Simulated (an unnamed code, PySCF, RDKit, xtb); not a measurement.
# [ZnBGePH3]+: a search for the lowest isomer, part 2 of 2

Task: start from the formula [ZnBGePH3]+ (charge +1), draw up candidate structures, narrow them down in stages, and characterise the one that lies lowest at 600 K.

xtb, the unnamed code and PySCF; isolated molecules. The steps go on from the part before.

## (11) c756a at MP2/def2-TZVPP

input.yaml reads:

```yaml
crystal:
  periodic: [false, false, false]
  atoms:
    - symbol: B
      position_ang: [-0.078291, -0.896839, 0.320396]
    - symbol: Ge
      position_ang: [-3.267503, -1.216163, 2.121139]
    - symbol: P
      position_ang: [-1.883908, -1.365738, 0.288280]
    - symbol: Zn
      position_ang: [-1.415664, 0.329740, 2.694084]
    - symbol: H
      position_ang: [0.212065, -0.043186, 1.124430]
    - symbol: H
      position_ang: [-2.194091, -2.378106, -0.642412]
    - symbol: H
      position_ang: [0.733924, -1.359240, -0.407061]
basis:
  gaussian:
    orbitals: def2-TZVPP
correlation:
  method: mp2
  frozen_orbitals: {Ge: 9, H: 0, B: 1, Zn: 5, P: 5}
total_charge: 1
```

On the command line:

```
$ dft run input.yaml --threads 2 --pin off --max-ram 4350MiB --events-out events.jsonl --progress --plain --runs-dir runs
```

Standard output, cut to the lines that bear on the results:

```text
Warning: RAYON_NUM_THREADS=2 ignored (pool sized by the plan → 2); use --threads N
Functional definition: HF
  name "HF"
[...]
1446 factors; integrals over basis functions are off by at most 9.1e-4 eV
[...]
mean field -114834.71582121 eV, -4220.0979686633 hartree, gradient 1.9e-6 eV, S^2 0.000000; 1 other end points of the search recorded, 0 dependent functions left out; unrestricted orbitals would lower it
20 core orbitals not correlated, not the lowest: weight in the atoms' cores, before any rotation towards them, 1.000 or more for the frozen orbitals, at most 0.000 for the correlated occupied ones
reference -114834.71582121 eV, -4220.0979686633 hartree; 22, 22 occupied and 185, 185 virtual orbitals, 1446 factors
second order -35.27083341 eV of doubles, -0.00000000 eV of singles
Total energy: -114869.98665461 eV, -4221.3941478836 hartree
```

It took 13 s on 2 threads of Intel Xeon at 2.70GHz, shared host; peak memory 0.7 GiB.

## (12) c487 at CCSD(T)/def2-SVP

input.yaml reads:

```yaml
crystal:
  periodic: [false, false, false]
  atoms:
    - {symbol: B, position_ang: [0.246418, -0.938476, 0.213229]}
    - {symbol: Ge, position_ang: [-0.811382, 1.517723, -0.656429]}
    - {symbol: P, position_ang: [-0.384728, -0.579178, -1.560530]}
    - {symbol: Zn, position_ang: [0.502724, 0.898059, 1.452611]}
    - {symbol: H, position_ang: [1.444682, -0.879028, 0.300885]}
    - {symbol: H, position_ang: [-1.788439, -0.843067, -1.474211]}
    - {symbol: H, position_ang: [-0.430415, -1.431983, 1.067226]}
basis:
  gaussian:
    orbitals: def2-SVP
correlation:
  method: ccsd_t
  frozen_orbitals: {Ge: 9, H: 0, B: 1, Zn: 5, P: 5}
total_charge: 1
```

On the command line:

```
$ dft run input.yaml --threads 2 --pin off --max-ram 4350MiB --events-out events.jsonl --progress --plain --runs-dir runs
```

Standard output, cut to the lines that bear on the results:

```text
Warning: RAYON_NUM_THREADS=2 ignored (pool sized by the plan → 2); use --threads N
Functional definition: HF
  name "HF"
[...]
1071 factors; integrals over basis functions are off by at most 1.2e-3 eV
[...]
mean field -114816.51107723 eV, -4219.4289566618 hartree, gradient 2.5e-6 eV, S^2 0.000000; 0 other end points of the search recorded, 0 dependent functions left out
20 core orbitals not correlated, not the lowest: weight in the atoms' cores, before any rotation towards them, 1.000 or more for the frozen orbitals, at most 0.000 for the correlated occupied ones
reference -114816.51107723 eV, -4219.4289566618 hartree; 22, 22 occupied and 68, 68 virtual orbitals, 1071 factors
second order -21.32293807 eV of doubles, -0.00000000 eV of singles
cycle   1  -20.46873020 eV  change    8.5e-1 eV  update   1.4e-1
[...]
cycle  12  -21.37436595 eV  change   -4.4e-5 eV  update   2.9e-5
perturbative correction -0.87298787 eV, -0.0320817126 hartree
Total energy: -114838.75843105 eV, -4220.2465318349 hartree
```

Run time: 16 s. Hardware: 2 threads of Intel Xeon at 2.70GHz, shared host.

For c756a, c063a the log finds that unrestricted Hartree-Fock orbitals lie lower, a sign to watch the closed-shell reference there.

## (13) Putting it together

Energies in kcal/mol from c410; G adds the thermal terms to the CCSD(T)/def2-SVP + MP2/def2-TZVPP - MP2/def2-SVP energy.

| label | SMILES | spin | B3LYP/6-31G* | HF/def2-SVP | MP2/def2-SVP | CCSD(T)/def2-SVP + MP2/def2-TZVPP - MP2/def2-SVP | G | share at equilibrium | T1 |
| --- | --- | --- | --- | --- | --- | --- | --- | --- | --- |
| c410 | [ZnH][P]1[BH2][Ge]1 ‡ | singlet | 0.0 | 0.0 | 0.0 | 0.0 | 0.0 | 99.5 % | 0.015 |
| c756a | [BH2][PH][Ge][Zn] ‡ | singlet | -0.8 | 3.9 | 6.7 | 5.1 | 6.8 | 0.3 % | 0.017 |
| c487 | [BH2]1[PH][Ge][Zn]1 ‡ | singlet | 0.0 | 14.1 | 6.5 | 4.9 | 8.3 | 0.1 % | 0.018 |
| c063a | [BH2][PH][Ge][Zn] ‡ | singlet | 1.3 | 2.2 | 9.4 | 6.3 | 8.6 | 0.1 % | 0.016 |

‡ marks the bonded skeleton alone, with all bonds drawn single: no Lewis structure was assigned that passes a check against the bond lengths.

Lowest found: c410, `[ZnH][P]1[BH2][Ge]1` ‡, a singlet of point group Cs. Angles: B1–P3–Ge2 72.8°, B1–P3–Zn4 127.3°, Ge2–P3–Zn4 159.8°, P3–B1–H5 133.4°, P3–B1–H7 115.5°, P3–Zn4–H6 180.0°, H5–B1–H7 111.1°.

```xyz
7

B    -0.9584    0.3849   -1.0658
Ge   -2.4321   -1.5048   -0.5843
P    -0.6408   -0.6148    0.4376
Zn    1.0305   -0.3035    1.9989
H    -0.4267    1.3322   -1.5413
H     2.1277   -0.0994    3.0241
H    -1.9326    0.0201   -1.7597
```

‡ marks the bonded skeleton alone, with all bonds drawn single: no Lewis structure was assigned that passes a check against the bond lengths.

## (14) Density, orbitals and dipole (PBE0/def2-TZVPD)

input.yaml reads:

```yaml
crystal:
  periodic: [false, false, false]
  atoms:
    - {symbol: B, position_ang: [-0.958376, 0.384939, -1.065808]}
    - {symbol: Ge, position_ang: [-2.432128, -1.504783, -0.584335]}
    - {symbol: P, position_ang: [-0.640841, -0.614767, 0.437602]}
    - {symbol: Zn, position_ang: [1.030456, -0.303487, 1.998853]}
    - {symbol: H, position_ang: [-0.426698, 1.332202, -1.541259]}
    - {symbol: H, position_ang: [2.127676, -0.099389, 3.024108]}
    - {symbol: H, position_ang: [-1.932638, 0.020125, -1.759661]}
basis:
  gaussian:
    orbitals: def2-TZVPD
total_charge: 1
hamiltonian:
  xc: {name: PBE0}
output: {forces: true, orbitals: {seedname: orbitals}}
```

On the command line:

```
$ dft run input.yaml --threads 2 --pin off --max-ram 4350MiB --events-out events.jsonl --progress --plain --runs-dir runs
```

Standard output, cut to the lines that bear on the results:

```text
Warning: RAYON_NUM_THREADS=2 ignored (pool sized by the plan → 2); use --threads N
Functional definition: PBE0
  name "PBE0"
[...]
1573 factors; their error is unknown
[...]
mean field -114926.74011106 eV, -4223.4797989390 hartree, gradient 5.1e-5 eV, S^2 0.000000; 0 other end points of the search recorded, 0 dependent functions left out
[...]
reference -114926.74014771 eV, -4223.4798002859 hartree; 42, 42 occupied and 170, 170 virtual orbitals, 1573 factors
[...]
Atom 2 at    -0.640841    -0.614767     0.437602 Å, force    -0.437418    -0.043241    -0.448745 eV/Å
Atom 3 at     1.030456    -0.303487     1.998853 Å, force     0.072698     0.031923     0.045668 eV/Å
Atom 4 at    -0.426698     1.332202    -1.541259 Å, force    -0.006555     0.003224    -0.011642 eV/Å
Atom 5 at     2.127676    -0.099389     3.024108 Å, force     0.057809     0.006955     0.058684 eV/Å
Atom 6 at    -1.932638     0.020125    -1.759661 Å, force    -0.145404    -0.114579    -0.035954 eV/Å
Dipole moment:    -0.308201    -0.088872    -0.250146 e Å
```

It took 9.3 s on 2 threads of Intel Xeon at 2.70GHz, shared host; peak memory 0.77 GiB.

## (15) Frequencies after a tight-binding relaxation (GFN2-xTB)

start.xyz reads:

```xyz
7
c410
B     -0.958376     0.384939    -1.065808
Ge    -2.432128    -1.504783    -0.584335
P     -0.640841    -0.614767     0.437602
Zn     1.030456    -0.303487     1.998853
H     -0.426698     1.332202    -1.541259
H      2.127676    -0.099389     3.024108
H     -1.932638     0.020125    -1.759661
```

On the command line:

```
$ xtb start.xyz --gfn 2 --ohess tight --chrg 1
```

Standard output, cut to the lines that bear on the results:

```text
[...]
         ::                     SUMMARY                     ::
         :::::::::::::::::::::::::::::::::::::::::::::::::::::
         :: total energy              -7.346972398555 Eh    ::
         :: gradient norm              0.000070948548 Eh/a0 ::
         :: HOMO-LUMO gap              2.357162176516 eV    ::
         ::.................................................::
         :: SCC energy                -7.395744626044 Eh    ::
         :: -> isotropic ES            0.114111740570 Eh    ::
         :: -> anisotropic ES         -0.011537690181 Eh    ::
         :: -> anisotropic XC          0.003502412301 Eh    ::
         :: -> dispersion             -0.004711622511 Eh    ::
         :: repulsion energy           0.048772227489 Eh    ::
         :: add. restraining           0.000000000000 Eh    ::
         :: total charge               1.000000000000 e     ::
         :::::::::::::::::::::::::::::::::::::::::::::::::::::
[...]
          | TOTAL ENERGY               -7.346972398462 Eh   |
          | TOTAL ENTHALPY             -7.311381811054 Eh   |
          | TOTAL FREE ENERGY          -7.353770720208 Eh   |
          | GRADIENT NORM               0.000071071034 Eh/α |
[...]
```

## (16) Electronic excitations (TD-B3LYP/def2-SVPD)

An in-house driver calls PySCF's response routines at TD-B3LYP/def2-SVPD; it has no typed input.

Standard output:

```text
coarse grid: 33864 points
cycle   1  E = -4223.5287872016  dE = -4.504e-01  |g| = 7.154e-01  |ddm| = 3.575e+00
cycle   2  E = -4223.3632586652  dE =  1.655e-01  |g| = 1.119e+00  |ddm| = 2.699e+00
cycle   3  E = -4223.6091138024  dE = -2.459e-01  |g| = 1.621e-01  |ddm| = 1.610e+00
cycle   4  E = -4223.6193687090  dE = -1.025e-02  |g| = 6.273e-02  |ddm| = 3.807e-01
cycle   5  E = -4223.6204998051  dE = -1.131e-03  |g| = 2.030e-02  |ddm| = 9.463e-02
cycle   6  E = -4223.6205928822  dE = -9.308e-05  |g| = 4.803e-03  |ddm| = 2.772e-02
cycle   7  E = -4223.6206018753  dE = -8.993e-06  |g| = 1.758e-03  |ddm| = 9.462e-03
final grid: 65328 points
cycle   8  E = -4223.6206099698  dE =  1.751e-06  |g| = 2.954e-03  |ddm| = 6.863e-03
cycle   9  E = -4223.6206036228  dE =  6.347e-06  |g| = 5.198e-03  |ddm| = 1.110e-02
cycle  10  E = -4223.6206126120  dE = -8.989e-06  |g| = 4.294e-04  |ddm| = 7.337e-03
cycle  11  E = -4223.6206126599  dE = -4.783e-08  |g| = 3.132e-05  |ddm| = 6.401e-04
cycle  12  E = -4223.6206126601  dE = -2.583e-10  |g| = 1.134e-05  |ddm| = 5.891e-05
converged SCF energy = -4223.6206126601

Static polarisability (au): isotropic 93.968, principal 59.070 83.660 139.175

Singlet excitations
state   eV       nm        f      main configurations
  1   3.5967    344.7   0.00708   H->L 0.97
  2   4.1283    300.3   0.03812   H-1->L 0.84
  3   4.5125    274.8   0.00044   H-2->L 0.94
  4   4.6482    266.7   0.00020   H-1->L+1 0.97
  5   4.7741    259.7   0.00020   H->L+2 0.93
  6   4.9151    252.3   0.00116   H->L+1 0.86
  7   5.2231    237.4   0.04915   H-1->L+2 0.84
  8   5.2402    236.6   0.00022   H-1->L+3 0.95

Triplet excitations (Tamm-Dancoff, eV): 2.9158 2.9998 4.0808
```

The roots found:

| excited state | energy (eV) | strength |
| --- | --- | --- |
| 1 | 3.597 | 0.0071 |
| 2 | 4.128 | 0.0381 |
| 3 | 4.513 | 0.0004 |
| 4 | 4.648 | 0.0002 |
| 5 | 4.774 | 0.0002 |
| 6 | 4.915 | 0.0012 |
| 7 | 5.223 | 0.0491 |
| 8 | 5.240 | 0.0002 |

## (17) NMR shieldings (GIAO PBE0/pcSseg-1)

An in-house driver calls PySCF's response routines at GIAO PBE0/pcSseg-1; it has no typed input.

Standard output:

```text
coarse grid: 33864 points
cycle   1  E = -4222.8842491429  dE = -5.289e-01  |g| = 1.305e+00  |ddm| = 2.836e+00
cycle   2  E = -4222.6522823475  dE =  2.320e-01  |g| = 2.030e+00  |ddm| = 1.987e+00
cycle   3  E = -4223.0186682101  dE = -3.664e-01  |g| = 1.952e-01  |ddm| = 1.175e+00
cycle   4  E = -4223.0233358224  dE = -4.668e-03  |g| = 7.881e-02  |ddm| = 2.734e-01
cycle   5  E = -4223.0249625575  dE = -1.627e-03  |g| = 3.780e-02  |ddm| = 1.380e-01
cycle   6  E = -4223.0253528153  dE = -3.903e-04  |g| = 6.460e-03  |ddm| = 4.840e-02
cycle   7  E = -4223.0253578360  dE = -5.021e-06  |g| = 1.522e-03  |ddm| = 6.115e-03
final grid: 65328 points
cycle   8  E = -4223.0253665469  dE =  4.083e-07  |g| = 3.010e-03  |ddm| = 3.660e-03
cycle   9  E = -4223.0253645237  dE =  2.023e-06  |g| = 6.028e-03  |ddm| = 4.503e-03
cycle  10  E = -4223.0253674152  dE = -2.891e-06  |g| = 2.374e-04  |ddm| = 2.528e-03
cycle  11  E = -4223.0253674327  dE = -1.753e-08  |g| = 5.515e-05  |ddm| = 3.699e-04
cycle  12  E = -4223.0253674335  dE = -7.967e-10  |g| = 7.820e-06  |ddm| = 6.345e-05
converged SCF energy = -4223.0253674335

GIAO shielding tensors (ppm)
atom      isotropic    diamagn.    paramagn.     s11        s22        s33       span
  0 B       43.940     196.555    -152.614    -81.312     27.243    185.891    267.203
  1 Ge    1025.097    2754.572   -1729.475   -601.596   1654.893   2021.994   2623.590
  2 P      129.639     972.218    -842.579   -408.660     96.298    701.279   1109.939
  3 Zn    1800.917    2519.672    -718.755   1394.898   1550.336   2457.517   1062.619
  4 H       22.037      26.927      -4.890     17.576     23.371     25.164      7.588
  5 H       25.427      25.672      -0.245     17.673     18.849     39.760     22.086
  6 H       21.607      26.039      -4.432     12.515     25.999     26.308     13.793
```

Isotropic shieldings (absolute, not shifts):

| atoms | shielding (ppm) |
| --- | --- |
| B1 | 43.9 |
| Ge2 | 1025.1 |
| P3 | 129.6 |
| Zn4 | 1800.9 |
| H5 | 22.04 |
| H6 | 25.43 |
| H7 | 21.61 |

## (18) One electron fewer at the same geometry (PBE0/def2-TZVPD)

input.yaml: that of step 14 with these lines changed.

```diff
@@ -11,7 +11,5 @@
 basis:
-  gaussian:
-    orbitals: def2-TZVPD
-total_charge: 1
-hamiltonian:
-  xc: {name: PBE0}
-output: {forces: true, orbitals: {seedname: orbitals}}
+  gaussian: {orbitals: def2-TZVPD}
+total_charge: 2
+magnetization: {spin_polarized: true, initial_magnetization: 1}
+hamiltonian: {xc: pbe0}
```

On the command line:

```
$ dft run input.yaml --threads 2 --pin off --max-ram 4350MiB --events-out events.jsonl --progress --plain --runs-dir runs
```

Standard output, cut to the lines that bear on the results:

```text
Warning: RAYON_NUM_THREADS=2 ignored (pool sized by the plan → 2); use --threads N
Functional definition: PBE0
  name "PBE0"
[...]
1573 factors; their error is unknown
[...]
mean field -114912.28432368 eV, -4222.9485585514 hartree, gradient 7.4e-6 eV, S^2 0.768480; 5 other end points of the search recorded, 0 dependent functions left out
reference -114912.28436121 eV, -4222.9485599305 hartree; 42, 41 occupied and 170, 171 virtual orbitals, 1573 factors
Total energy: -114912.28436121 eV, -4222.9485599305 hartree
```

It took 56 s on 2 threads of Intel Xeon at 2.70GHz, shared host; peak memory 1.5 GiB.

Difference from the parent: 14.46 eV.

## (19) One electron more at the same geometry (PBE0/def2-TZVPD)

input.yaml: that of step 18 with these lines changed.

```diff
@@ -11,5 +11,10 @@
 basis:
-  gaussian: {orbitals: def2-TZVPD}
-total_charge: 2
-magnetization: {spin_polarized: true, initial_magnetization: 1}
-hamiltonian: {xc: pbe0}
+  gaussian:
+    orbitals: def2-TZVPD
+magnetization:
+  spin_polarized: true
+  initial_magnetization: 1
+hamiltonian:
+  xc: pbe0
+scf:
+  lower_state_search: off
```

On the command line:

```
$ dft run input.yaml --threads 2 --pin off --max-ram 4350MiB --events-out events.jsonl --progress --plain --runs-dir runs
```

Standard output, cut to the lines that bear on the results:

```text
Warning: RAYON_NUM_THREADS=2 ignored (pool sized by the plan → 2); use --threads N
Functional definition: PBE0
  name "PBE0"
[...]
1573 factors; their error is unknown
[...]
mean field -114932.69049026 eV, -4223.6984713413 hartree, gradient 8.4e-6 eV, S^2 0.765769; 0 other end points of the search recorded, 0 dependent functions left out
reference -114932.69053166 eV, -4223.6984728630 hartree; 43, 42 occupied and 169, 170 virtual orbitals, 1573 factors
Total energy: -114932.69053166 eV, -4223.6984728630 hartree
Checks for a lower state left out: stability, starts, cluster_reference, orbital_swaps, neighbouring_geometries, increment
```

Wall time 13 s (2 threads of Intel Xeon at 2.70GHz, shared host); peak memory 0.85 GiB.

Parent less the species with the added electron: 5.95 eV.

## (20) The triplet at the same geometry (PBE0/def2-TZVPD)

input.yaml reads:

```yaml
crystal:
  periodic: [false, false, false]
  atoms:
    - symbol: B
      position_ang: [-0.958376, 0.384939, -1.065808]
    - symbol: Ge
      position_ang: [-2.432128, -1.504783, -0.584335]
    - symbol: P
      position_ang: [-0.640841, -0.614767, 0.437602]
    - symbol: Zn
      position_ang: [1.030456, -0.303487, 1.998853]
    - symbol: H
      position_ang: [-0.426698, 1.332202, -1.541259]
    - symbol: H
      position_ang: [2.127676, -0.099389, 3.024108]
    - symbol: H
      position_ang: [-1.932638, 0.020125, -1.759661]
basis:
  gaussian: {orbitals: def2-TZVPD}
total_charge: 1
magnetization: {spin_polarized: true, initial_magnetization: 2}
hamiltonian: {xc: {name: PBE0}}
```

On the command line:

```
$ dft run input.yaml --threads 2 --pin off --max-ram 4350MiB --events-out events.jsonl --progress --plain --runs-dir runs
```

Standard output, cut to the lines that bear on the results:

```text
Warning: RAYON_NUM_THREADS=2 ignored (pool sized by the plan → 2); use --threads N
Functional definition: PBE0
  name "PBE0"
[...]
1573 factors; their error is unknown
[...]
mean field -114923.81217482 eV, -4223.3721992668 hartree, gradient 6.6e-6 eV, S^2 2.010629; 4 other end points of the search recorded, 0 dependent functions left out
reference -114923.81221137 eV, -4223.3722006102 hartree; 43, 41 occupied and 169, 171 virtual orbitals, 1573 factors
Total energy: -114923.81221137 eV, -4223.3722006102 hartree
```

Run time: 67 s. Hardware: 2 threads of Intel Xeon at 2.70GHz, shared host; peak memory 1.5 GiB.

It lies 2.93 eV above the singlet.

## (21) Summary of results

What follows sums up all 2 parts.

| quantity | value |
| --- | --- |
| lowest structure found | [ZnH][P]1[BH2][Ge]1 ‡, singlet, Cs |
| next finalist | [BH2][PH][Ge][Zn] ‡, singlet, 6.8 kcal/mol higher in G |
| share at equilibrium, among the finalists | 99.5 % |
| funnel | 120 starts, 80 minima at GFN2-xTB, 16 screening runs, 4 rescued, 6 relaxed, 4 ranked |
| harmonic wavenumbers, lowest and highest (B3LYP/6-31G*) | 30 and 2746 cm⁻¹ |
| rotational constants, same geometry | 0.3105, 0.02348, 0.02183 cm⁻¹ |
| HOMO energy (PBE0/def2-TZVPD) | -12.62 eV |
| LUMO energy (PBE0/def2-TZVPD) | -7.65 eV |
| HOMO–LUMO gap (PBE0/def2-TZVPD) | 4.97 eV |
| lowest excitation (TD-B3LYP/def2-SVPD) | 3.60 eV (f = 0.007) |
| strongest of the states computed, same level | 5.22 eV (f = 0.049) |
| lowest triplet excitation, same level, Tamm-Dancoff | 2.92 eV |
| vertical ionisation energy | 14.46 eV |
| vertical recombination energy (electron added) | 5.95 eV |
| vertical triplet less singlet | +2.93 eV |

**Reading.** `[ZnH][P]1[BH2][Ge]1` ‡ comes out lowest. The margin of 6.8 kcal/mol over the next finalist is beyond the usual error of the last level; it says nothing of structures that weren't ranked. HF/def2-SVP and MP2/def2-SVP already put its bonding pattern lowest among the structures in one piece; B3LYP/6-31G* favours the singlet [BH2][PH][Ge][Zn] ‡. 5 minima inside the window were never screened. The search is not exhaustive (a finite list of starts, one conformer a finalist), so a lower isomer can't be ruled out. Patterns outside the rules of the enumeration were met only by chance.

‡ marks the bonded skeleton alone, with all bonds drawn single: no Lewis structure was assigned that passes a check against the bond lengths.
